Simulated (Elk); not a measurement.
Wanted: the native input for an Elk 11.2.3 (patched build) run.

```
Task                                      : band structure
Functional                                : AM05
Potentials or basis                       : APW+lo converged
rgkmax                                    : 10
k mesh                                    : 6 × 6 × 6
Occupations                               : fermi-dirac, width 0.05 eV
Spin                                      : no spin polarisation
Band path                                 : G-X-W-K-G-L-U-W-L-K
Local orbitals added to the species files : ["Ca d"]
tasks                                     : [0, 21]
Muffin-tin radii                          : Ca 2.4, Sc 2.4 bohr
gmaxvr                                    : 20
lmaxapw                                   : 10
lmaxo                                     : 8
nrmtscf                                   : 1.5
nxlo                                      : 2
lorbcnd                                   : yes
nempty                                    : 8
epspot                                    : 1e-06
epsengy                                   : 1e-05
maxscl                                    : 120
tforce                                    : yes
```

Crystal: CaSc.

```
Ca Sc
1.0
     0.00000    3.23187    3.23187
     3.23187    0.00000    3.23187
     3.23187    3.23187    0.00000
Ca Sc
1 1
Direct
  0.50000 0.50000 0.50000
  0.00000 0.00000 0.00000
```

The cell was built by a generator and needn't be a form met in nature.

One way to write it, as run:

elk.in

```
tasks
  0
  21

xctype
  30

rgkmax
  10.0

gmaxvr
  20.0

lmaxapw
  10

lmaxo
  8

nrmtscf
  1.5

nxlo
  2

lorbcnd
  .true.

nempty
  8

epspot
  1e-06

epsengy
  1e-05

maxscl
  120

stype
  3

swidth
  0.001837466

tforce
  .true.

plot1d
  10 80
  0.0 0.0 0.0
  0.5 0.0 0.5
  0.5 0.25 0.75
  0.375 0.375 0.75
  0.0 0.0 0.0
  0.5 0.5 0.5
  0.625 0.25 0.625
  0.5 0.25 0.75
  0.5 0.5 0.5
  0.375 0.375 0.75

sppath
  './'

avec
  0.00000000000 6.10734917039 6.10734917039
  6.10734917039 0.00000000000 6.10734917039
  6.10734917039 6.10734917039 0.00000000000

atoms
  2
  'Ca.in'
  1
  0.5000000000 0.5000000000 0.5000000000   0.000 0.000 0.000
  'Sc.in'
  1
  0.0000000000 0.0000000000 0.0000000000   0.000 0.000 0.000

ngridk
  6 6 6
```

Ca.in

```
 'Ca'                                       : spsymb
 'calcium'                                  : spname
  -20.0000                                  : spzn
   73057.72475                              : spmass
  0.447214E-06    2.4000    50.3684    500    : rminsp, rmt, rmaxsp, nrmt
   8                                        : nstsp
   1   0   1   2.00000  T                   : nsp, lsp, ksp, occsp, spcore
   2   0   1   2.00000  T
   2   1   1   2.00000  T
   2   1   2   4.00000  T
   3   0   1   2.00000  F
   3   1   1   2.00000  F
   3   1   2   4.00000  F
   4   0   1   2.00000  F
   1                                        : apword
    0.1500   0  F                           : apwe0, apwdm, apwve
   0                                        : nlx
  5    : nlorb
   0   2                                    : lorbl, lorbord
    0.1500   0  F                           : lorbe0, lorbdm, lorbve
    0.1500   1  F
   1   2                                    : lorbl, lorbord
    0.1500   0  F                           : lorbe0, lorbdm, lorbve
    0.1500   1  F
   0   2                                    : lorbl, lorbord
    0.1500   0  F                           : lorbe0, lorbdm, lorbve
   -1.7208   0  T
   1   2                                    : lorbl, lorbord
    0.1500   0  F                           : lorbe0, lorbdm, lorbve
   -1.0235   0  T
   2   2
    0.3000   0  F
    0.3000   1  F
```

Sc.in

```
 'Sc'                                       : spsymb
 'scandium'                                 : spname
  -21.0000                                  : spzn
   81949.61073                              : spmass
  0.436436E-06    2.4000    47.5162    500    : rminsp, rmt, rmaxsp, nrmt
   9                                        : nstsp
   1   0   1   2.00000  T                   : nsp, lsp, ksp, occsp, spcore
   2   0   1   2.00000  T
   2   1   1   2.00000  T
   2   1   2   4.00000  T
   3   0   1   2.00000  F
   3   1   1   2.00000  F
   3   1   2   4.00000  F
   3   2   2   1.00000  F
   4   0   1   2.00000  F
   1                                        : apword
    0.1500   0  F                           : apwe0, apwdm, apwve
   0                                        : nlx
   5                                        : nlorb
   0   2                                    : lorbl, lorbord
    0.1500   0  F                           : lorbe0, lorbdm, lorbve
    0.1500   1  F
   1   2                                    : lorbl, lorbord
    0.1500   0  F                           : lorbe0, lorbdm, lorbve
    0.1500   1  F
   2   2                                    : lorbl, lorbord
    0.1500   0  F                           : lorbe0, lorbdm, lorbve
    0.1500   1  F
   0   2                                    : lorbl, lorbord
    0.1500   0  F                           : lorbe0, lorbdm, lorbve
   -2.0100   0  T
   1   2                                    : lorbl, lorbord
    0.1500   0  F                           : lorbe0, lorbdm, lorbve
   -1.2267   0  T
```

Potentials or basis: APW+lo converged.

The run is started by

```console
$ OMP_NUM_THREADS=2 elk
```

Results of the run:

```json
{
  "Band gap along the path": "none (metal or under the smearing width)",
  "Density of states at the Fermi level": "4.04 states/eV per cell"
}
```

Wall time 41 s on 2 threads of Arm Neoverse V2, on a shared host, peak memory 0.26 GiB.
